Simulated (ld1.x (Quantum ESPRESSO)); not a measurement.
# A TM potential for Yb, from input to tests, part 2 of 2

Aim: build the potential from the settings below, then test how well it stands in for the atom: other configurations, scattering, ghost states and the plane-wave cutoff that it needs.

ld1.x (Quantum ESPRESSO) 7.5; PBE, scalar-relativistic. Earlier steps stand in the parts before.

### 3 Transferability test

Input file Yb.test.in:

```
 &input
   title='Yb', zed=70., rel=1, dft='PBE', iswitch=2,
   config='[Xe] 4f14 5d0 6s2 6p0'
 /
 &test
   file_pseudo='Yb.UPF', nconf=8,
   configts(1)='4f14 5p6 5d0 6s2 6p0',
   configts(2)='4f14 5p6 5d0 6s1 6p0',
   configts(3)='4f14 5p6 5d0 6s0 6p0',
   configts(4)='4f13 5p6 5d0 6s0 6p0',
   configts(5)='4f13 5p6 5d1 6s2 6p0',
   configts(6)='4f14 5p6 5d0 6s0 6p1',
   configts(7)='4f14 5p6 5d0.5 6s1.5 6p0',
   configts(8)='4f14 5p6 5d0 6s1 6p1'
 /
```

Started as:

```
$ ld1.x < Yb.test.in > Yb.test.out
```

Yb.test.out, the pseudopotential blocks, each with the warnings that came before it:

```text
     Warning: n=4, l=3 expected 0 nodes, found 1
     ---------------------- Testing the pseudopotential ----------------------

     Yb
     scalar relativistic calculation

     atomic number is 70.00   valence charge is 22.00
     dft =PBE   lsd =0 sic =0 latt =0  beta=0.20 tr2=1.0E-14
     mesh =1269 r(mesh) =  99.63413 xmin = -7.00 dx = 0.01250

     n l     nl             e AE (Ry)        e PS (Ry)    De AE-PS (Ry)
     4 3     4F   1(14.00)       -0.22136       -0.22136       -0.00000
     2 1     5P   1( 6.00)       -2.01541       -2.01543        0.00002
     3 2     5D   1( 0.00)       -0.04894       -0.04894       -0.00000
     1 0     6S   1( 2.00)       -0.28800       -0.28800        0.00000
     3 1     6P   1( 0.00)       -0.08127       -0.06566       -0.01561  !

     eps = 3.6E-15  iter = 17

     Etot =  -28119.618122 Ry,  -14059.809061 Ha, -382586.894904 eV
     Etotps =  -469.811246 Ry,    -234.905623 Ha,   -6392.107645 eV

     Ekin =     509.153731 Ry,     254.576865 Ha,    6927.389415 eV
     Encl =    -682.761247 Ry,    -341.380623 Ha,   -9289.439999 eV
     Ehrt =     388.659919 Ry,     194.329959 Ha,    5287.987585 eV
     Ecxc =    -129.281858 Ry,     -64.640929 Ha,   -1758.969282 eV
     (Ecc =     -71.594390 Ry,     -35.797195 Ha,    -974.091302 eV)
     Epseu=    -555.581792 Ry,    -277.790896 Ha,   -7559.075366 eV

     ---------------------- End of pseudopotential test ----------------------

     ---------------------- Testing the pseudopotential ----------------------

     Yb
     scalar relativistic calculation

     atomic number is 70.00   valence charge is 22.00
     dft =PBE   lsd =0 sic =0 latt =0  beta=0.20 tr2=1.0E-14
     mesh =1269 r(mesh) =  99.63413 xmin = -7.00 dx = 0.01250

     n l     nl             e AE (Ry)        e PS (Ry)    De AE-PS (Ry)
     4 3     4F   1(14.00)       -0.71593       -0.70758       -0.00835  !
     2 1     5P   1( 6.00)       -2.51482       -2.51149       -0.00332
     3 2     5D   1( 0.00)       -0.47471       -0.47373       -0.00098
     1 0     6S   1( 1.00)       -0.68165       -0.68190        0.00024
     3 1     6P   1( 0.00)       -0.40642       -0.37259       -0.03383  !

     eps = 9.5E-15  iter = 17

     Etot =  -28119.138079 Ry,  -14059.569039 Ha, -382580.363581 eV
     Etotps =  -469.330943 Ry,    -234.665472 Ha,   -6385.572790 eV
     dEtot_ae =       0.480043 Ry
     dEtot_ps =       0.480303 Ry,   Delta E=      -0.000260 Ry

     Ekin =     509.619208 Ry,     254.809604 Ha,    6933.722560 eV
     Encl =    -671.893290 Ry,    -335.946645 Ha,   -9141.573920 eV
     Ehrt =     378.198932 Ry,     189.099466 Ha,    5145.658609 eV
     Ecxc =    -129.014658 Ry,     -64.507329 Ha,   -1755.333845 eV
     (Ecc =     -71.594390 Ry,     -35.797195 Ha,    -974.091302 eV)
     Epseu=    -556.241136 Ry,    -278.120568 Ha,   -7568.046194 eV

     ---------------------- End of pseudopotential test ----------------------

     ---------------------- Testing the pseudopotential ----------------------

     Yb
     scalar relativistic calculation

     atomic number is 70.00   valence charge is 22.00
     dft =PBE   lsd =0 sic =0 latt =0  beta=0.20 tr2=1.0E-14
     mesh =1269 r(mesh) =  99.63413 xmin = -7.00 dx = 0.01250

     n l     nl             e AE (Ry)        e PS (Ry)    De AE-PS (Ry)
     4 3     4F   1(14.00)       -1.29606       -1.27831       -0.01776  !
     2 1     5P   1( 6.00)       -3.09810       -3.09259       -0.00552  !
     3 2     5D   1( 0.00)       -0.98342       -0.98133       -0.00209
     1 0     6S   1( 0.00)       -1.12126       -1.12424        0.00298
     3 1     6P   1( 0.00)       -0.76823       -0.70735       -0.06088  !

     eps = 8.7E-15  iter = 10

     Etot =  -28118.238053 Ry,  -14059.119027 Ha, -382568.118113 eV
     Etotps =  -468.429380 Ry,    -234.214690 Ha,   -6373.306391 eV
     dEtot_ae =       1.380069 Ry
     dEtot_ps =       1.381867 Ry,   Delta E=      -0.001798 Ry

     Ekin =     510.250527 Ry,     255.125263 Ha,    6942.312083 eV
     Encl =    -659.154466 Ry,    -329.577233 Ha,   -8968.253382 eV
     Ehrt =     366.418325 Ry,     183.209162 Ha,    4985.375285 eV
     Ecxc =    -128.739279 Ry,     -64.369640 Ha,   -1751.587128 eV
     (Ecc =     -71.594390 Ry,     -35.797195 Ha,    -974.091302 eV)
     Epseu=    -557.204486 Ry,    -278.602243 Ha,   -7581.153250 eV

     ---------------------- End of pseudopotential test ----------------------

     Warning: n=2, l=1 expected 0 nodes, found 1
     ---------------------- Testing the pseudopotential ----------------------

     Yb
     scalar relativistic calculation

     atomic number is 70.00   valence charge is 22.00
     dft =PBE   lsd =0 sic =0 latt =0  beta=0.20 tr2=1.0E-14
     mesh =1269 r(mesh) =  99.63413 xmin = -7.00 dx = 0.01250

     n l     nl             e AE (Ry)        e PS (Ry)    De AE-PS (Ry)
     4 3     4F   1(13.00)       -2.64555       -2.82463        0.17908  !
     2 1     5P   1( 6.00)       -4.19685       -4.25120        0.05435  !
     3 2     5D   1( 0.00)       -1.84198       -1.82841       -0.01356  !
     1 0     6S   1( 0.00)       -1.78208       -1.78226        0.00018
     3 1     6P   1( 0.00)       -1.32428       -1.19936       -0.12492  !

     eps = 6.5E-15  iter = 12

     Etot =  -28116.284060 Ry,  -14058.142030 Ha, -382541.532677 eV
     Etotps =  -466.401863 Ry,    -233.200932 Ha,   -6345.720622 eV
     dEtot_ae =       3.334062 Ry
     dEtot_ps =       3.409383 Ry,   Delta E=      -0.075321 Ry

     Ekin =     491.056727 Ry,     245.528364 Ha,    6681.167140 eV
     Encl =    -632.232314 Ry,    -316.116157 Ha,   -8601.958841 eV
     Ehrt =     338.254898 Ry,     169.127449 Ha,    4602.192342 eV
     Ecxc =    -126.563101 Ry,     -63.281551 Ha,   -1721.978714 eV
     (Ecc =     -71.594390 Ry,     -35.797195 Ha,    -974.091302 eV)
     Epseu=    -536.918074 Ry,    -268.459037 Ha,   -7305.142549 eV

     ---------------------- End of pseudopotential test ----------------------

     ---------------------- Testing the pseudopotential ----------------------

     Yb
     scalar relativistic calculation

     atomic number is 70.00   valence charge is 22.00
     dft =PBE   lsd =0 sic =0 latt =0  beta=0.20 tr2=1.0E-14
     mesh =1269 r(mesh) =  99.63413 xmin = -7.00 dx = 0.01250

     n l     nl             e AE (Ry)        e PS (Ry)    De AE-PS (Ry)
     4 3     4F   1(13.00)       -0.70649       -0.89973        0.19324  !
     2 1     5P   1( 6.00)       -2.27997       -2.34047        0.06049  !
     3 2     5D   1( 1.00)       -0.13672       -0.14010        0.00339
     1 0     6S   1( 2.00)       -0.33616       -0.33185       -0.00431
     3 1     6P   1( 0.00)       -0.09848       -0.07701       -0.02147  !

     eps = 5.4E-15  iter = 16

     Etot =  -28119.247771 Ry,  -14059.623885 Ha, -382581.856019 eV
     Etotps =  -469.354166 Ry,    -234.677083 Ha,   -6385.888755 eV
     dEtot_ae =       0.370351 Ry
     dEtot_ps =       0.457080 Ry,   Delta E=      -0.086729 Ry

     Ekin =     491.356162 Ry,     245.678081 Ha,    6685.241155 eV
     Encl =    -673.758674 Ry,    -336.879337 Ha,   -9166.953764 eV
     Ehrt =     377.268828 Ry,     188.634414 Ha,    5133.003902 eV
     Ecxc =    -127.809853 Ry,     -63.904927 Ha,   -1738.941640 eV
     (Ecc =     -71.594390 Ry,     -35.797195 Ha,    -974.091302 eV)
     Epseu=    -536.410629 Ry,    -268.205315 Ha,   -7298.238408 eV

     ---------------------- End of pseudopotential test ----------------------

     ---------------------- Testing the pseudopotential ----------------------

     Yb
     scalar relativistic calculation

     atomic number is 70.00   valence charge is 22.00
     dft =PBE   lsd =0 sic =0 latt =0  beta=0.20 tr2=1.0E-14
     mesh =1269 r(mesh) =  99.63413 xmin = -7.00 dx = 0.01250

     n l     nl             e AE (Ry)        e PS (Ry)    De AE-PS (Ry)
     4 3     4F   1(14.00)       -0.82539       -0.84555        0.02016  !
     2 1     5P   1( 6.00)       -2.62632       -2.65737        0.03106  !
     3 2     5D   1( 0.00)       -0.55669       -0.58128        0.02459  !
     1 0     6S   1( 0.00)       -0.74517       -0.76522        0.02005  !
     3 1     6P   1( 1.00)       -0.46383       -0.44346       -0.02037  !

     eps = 8.3E-15  iter = 21

     Etot =  -28118.859649 Ry,  -14059.429825 Ha, -382576.575353 eV
     Etotps =  -469.015218 Ry,    -234.507609 Ha,   -6381.277120 eV
     dEtot_ae =       0.758473 Ry
     dEtot_ps =       0.796029 Ry,   Delta E=      -0.037556 Ry

     Ekin =     510.243541 Ry,     255.121770 Ha,    6942.217036 eV
     Encl =    -668.726163 Ry,    -334.363082 Ha,   -9098.482957 eV
     Ehrt =     375.285577 Ry,     187.642789 Ha,    5106.020396 eV
     Ecxc =    -128.930544 Ry,     -64.465272 Ha,   -1754.189420 eV
     (Ecc =     -71.594390 Ry,     -35.797195 Ha,    -974.091302 eV)
     Epseu=    -556.887628 Ry,    -278.443814 Ha,   -7576.842175 eV

     ---------------------- End of pseudopotential test ----------------------

     ---------------------- Testing the pseudopotential ----------------------

     Yb
     scalar relativistic calculation

     atomic number is 70.00   valence charge is 22.00
     dft =PBE   lsd =0 sic =0 latt =0  beta=0.20 tr2=1.0E-14
     mesh =1269 r(mesh) =  99.63413 xmin = -7.00 dx = 0.01250

     n l     nl             e AE (Ry)        e PS (Ry)    De AE-PS (Ry)
     4 3     4F   1(14.00)       -0.21011       -0.20771       -0.00240
     2 1     5P   1( 6.00)       -2.00351       -2.00223       -0.00127
     3 2     5D   1( 0.50)       -0.04912       -0.04919        0.00007
     1 0     6S   1( 1.50)       -0.28889       -0.28900        0.00011
     3 1     6P   1( 0.00)       -0.08650       -0.07193       -0.01457  !

     eps = 3.7E-15  iter = 44

     Etot =  -28119.498494 Ry,  -14059.749247 Ha, -382585.267282 eV
     Etotps =  -469.691506 Ry,    -234.845753 Ha,   -6390.478491 eV
     dEtot_ae =       0.119628 Ry
     dEtot_ps =       0.119741 Ry,   Delta E=      -0.000113 Ry

     Ekin =     509.283432 Ry,     254.641716 Ha,    6929.154093 eV
     Encl =    -682.960974 Ry,    -341.480487 Ha,   -9292.157432 eV
     Ehrt =     388.935053 Ry,     194.467527 Ha,    5291.730982 eV
     Ecxc =    -129.296271 Ry,     -64.648135 Ha,   -1759.165384 eV
     (Ecc =     -71.594390 Ry,     -35.797195 Ha,    -974.091302 eV)
     Epseu=    -555.652746 Ry,    -277.826373 Ha,   -7560.040751 eV

     ---------------------- End of pseudopotential test ----------------------

     ---------------------- Testing the pseudopotential ----------------------

     Yb
     scalar relativistic calculation

     atomic number is 70.00   valence charge is 22.00
     dft =PBE   lsd =0 sic =0 latt =0  beta=0.20 tr2=1.0E-14
     mesh =1269 r(mesh) =  99.63413 xmin = -7.00 dx = 0.01250

     n l     nl             e AE (Ry)        e PS (Ry)    De AE-PS (Ry)
     4 3     4F   1(14.00)       -0.33766       -0.35744        0.01978  !
     2 1     5P   1( 6.00)       -2.13514       -2.16011        0.02497  !
     3 2     5D   1( 0.00)       -0.12793       -0.14660        0.01868  !
     1 0     6S   1( 1.00)       -0.35422       -0.36984        0.01562  !
     3 1     6P   1( 1.00)       -0.13168       -0.12315       -0.00853  !

     eps = 2.4E-15  iter = 23

     Etot =  -28119.403492 Ry,  -14059.701746 Ha, -382583.974716 eV
     Etotps =  -469.576711 Ry,    -234.788356 Ha,   -6388.916632 eV
     dEtot_ae =       0.214630 Ry
     dEtot_ps =       0.234535 Ry,   Delta E=      -0.019905 Ry

     Ekin =     509.681362 Ry,     254.840681 Ha,    6934.568205 eV
     Encl =    -679.616795 Ry,    -339.808398 Ha,   -9246.657560 eV
     Ehrt =     385.700752 Ry,     192.850376 Ha,    5247.726074 eV
     Ecxc =    -129.195643 Ry,     -64.597822 Ha,   -1757.796277 eV
     (Ecc =     -71.594390 Ry,     -35.797195 Ha,    -974.091302 eV)
     Epseu=    -556.146387 Ry,    -278.073194 Ha,   -7566.757075 eV

     ---------------------- End of pseudopotential test ----------------------
```

The tests as a table, with energies relative to 4f14 5p6 5d0 6s2 6p0. A star marks tests that logged a warning.

| valence configuration | charge | ΔE all-electron (eV) | error AE − PS (meV) |
| --- | --- | --- | --- |
| 4f14 5p6 5d0 6s1 6p0 | +1 | 6.531 | -3.5 |
| 4f14 5p6 5d0 6s0 6p0 | +2 | 18.777 | -24 |
| 4f13 5p6 5d0 6s0 6p0 * | +3 | 45.362 | -1025 |
| 4f13 5p6 5d1 6s2 6p0 | 0 | 5.039 | -1180 |
| 4f14 5p6 5d0 6s0 6p1 | +1 | 10.320 | -511 |
| 4f14 5p6 5d0.5 6s1.5 6p0 | 0 | 1.628 | -1.5 |
| 4f14 5p6 5d0 6s1 6p1 | 0 | 2.920 | -271 |

### 4 Scattering by logarithmic derivatives

Taken from the files of the generation run. The phase is arctan(r·u′/u) with u = r·R, unwrapped, with energies in Ry. A pole is an energy at which the radial function vanishes at the test radius. The pseudo phase is shifted by a multiple of π to meet the all-electron one at the reference energy. Levels narrower than the energy grid can be missing from the poles. The last column is the largest difference on the grid between −1 and +1 Ry.

| channel | radius (bohr) | reference (Ry) | poles AE | poles PS | window around the reference with phases within 0.05 rad (Ry) | largest difference near zero (rad) |
| --- | --- | --- | --- | --- | --- | --- |
| s | 3.79 | -0.29 | 0.54, 4.62 | 0.52, 3.42 | below 1.3 | 0.013 |
| p | 3.79 | -2.02 | -2.00, 1.38 | -2.00, 1.93 | below -0.4 | 0.546 |
| d | 3.79 | -0.05 | 0.28, 3.01 | 0.28, 3.69 | below 0.8 | 0.043 |
| f | 3.79 | -0.22 | -0.21, 2.18 | -0.21, 2.87 | below 0.5 | 0.214 |

Phases (rad) along the scan:

```
E (Ry)    p AE    p PS    s AE    s PS
 -4.00   1.432   1.432   1.437   1.429
 -3.52   1.422   1.422   1.419   1.418
 -3.04   1.408   1.409   1.405   1.404
 -2.56   1.389   1.389   1.385   1.385
 -2.08   1.294   1.296   1.358   1.357
 -1.60  -1.788  -1.785   1.312   1.312
 -1.12  -1.846  -1.840   1.220   1.219
 -0.64  -1.957  -1.936   0.894   0.892
 -0.16  -2.334  -2.200  -0.980  -0.981
  0.32  -3.991  -3.445  -1.495  -1.500
  0.80  -4.545  -4.390  -1.634  -1.646
  1.28  -4.692  -4.600  -1.741  -1.782
  1.76  -4.777  -4.690  -1.923  -2.186
  2.24  -4.863  -4.749  -2.769  -4.188
  2.72  -5.019  -4.802  -4.269  -4.569
  3.20  -5.729  -4.868  -4.532  -4.679
  3.68  -7.386  -4.985  -4.624  -4.751
  4.16  -7.667  -5.365  -4.676  -4.839
  4.64  -7.759  -7.030  -4.714  -5.100
```

### 5 Plane-wave convergence, by spherical Bessel functions

A separate test, outside the generator: the pseudo-atom's Hamiltonian at the reference potential is diagonalised in spherical Bessel functions j_l(qr) that vanish at 20 bohr, with q² up to the cutoff.

All-electron valence levels (Ry): 5p -2.0154, 6p -0.0813, 5d -0.0489, 4f -0.2214, 6s -0.2880. The lowest levels of each channel (Ry) by cutoff; the last column sums, over occupied levels, occupation times the distance from the level at 400 Ry. A positive value at high cutoff is not a bound level.

```csv
cutoff (Ry),p #1,p #2,d #1,f #1,s #1,Σ f·Δε (mRy)
8,-1.7189,-0.0622,-0.0207,0.0979,-0.2868,6249.0
15,-1.9350,-0.0645,-0.0484,0.0979,-0.2879,4949.8
25,-1.9651,-0.0649,-0.0489,0.0979,-0.2880,4769.5
40,-2.0095,-0.0654,-0.0489,0.0979,-0.2880,4502.9
55,-2.0131,-0.0655,-0.0489,0.0979,-0.2880,4481.5
90,-2.0152,-0.0655,-0.0489,0.0979,-0.2880,4468.4
120,-2.0154,-0.0655,-0.0489,0.0979,-0.2880,4467.6
180,-2.0154,-0.0655,-0.0489,-0.0945,-0.2880,1774.8
260,-2.0154,-0.0655,-0.0489,-0.2204,-0.2880,11.8
300,-2.0154,-0.0655,-0.0489,-0.2207,-0.2880,6.9
400,-2.0154,-0.0655,-0.0489,-0.2212,-0.2880,0.0
```

The sum stays within 10 mRy from 300 Ry and within 1 mRy only somewhere over 300 Ry. The sum leaves out empty levels, which can need more. Ghost test: no level below the all-electron spectrum of its channel (p, d, f, s tested).

### 6 Results

What follows sums up all 2 parts.

| quantity | value |
| --- | --- |
| cutoffs for 10 and 1 mRy, occupied levels | 300 Ry and over 300 Ry |
| bound ghosts | none found |
| largest test error (AE − PS) | -1180 meV, for 4f13 5p6 5d1 6s2 6p0 |
| largest phase difference near zero energy, channels read | 0.546 rad |

What this shows: By total energies transferability is poor: the largest error is 1180 meV on 5.0 eV, for 4f13 5p6 5d1 6s2 6p0. It counts as very hard, with 300 Ry needed at the looser tolerance. The tighter tolerance needs over 300 Ry, and converged work needs a cutoff nearer that. The slowest occupied level is 4f: taken alone it needs 260 Ry to come within 1 mRy, against 80 Ry for 5p. No bound ghost shows below the valence levels. Of the channels read, p scatters worst near zero energy, by up to 0.55 rad. These are tests on the free atom; a crystal test is still owed.

Time and hardware: the run behind this took 2.5 s (wall time) on one thread of Arm Neoverse V2. The machine was shared with other jobs, which can slow a run.
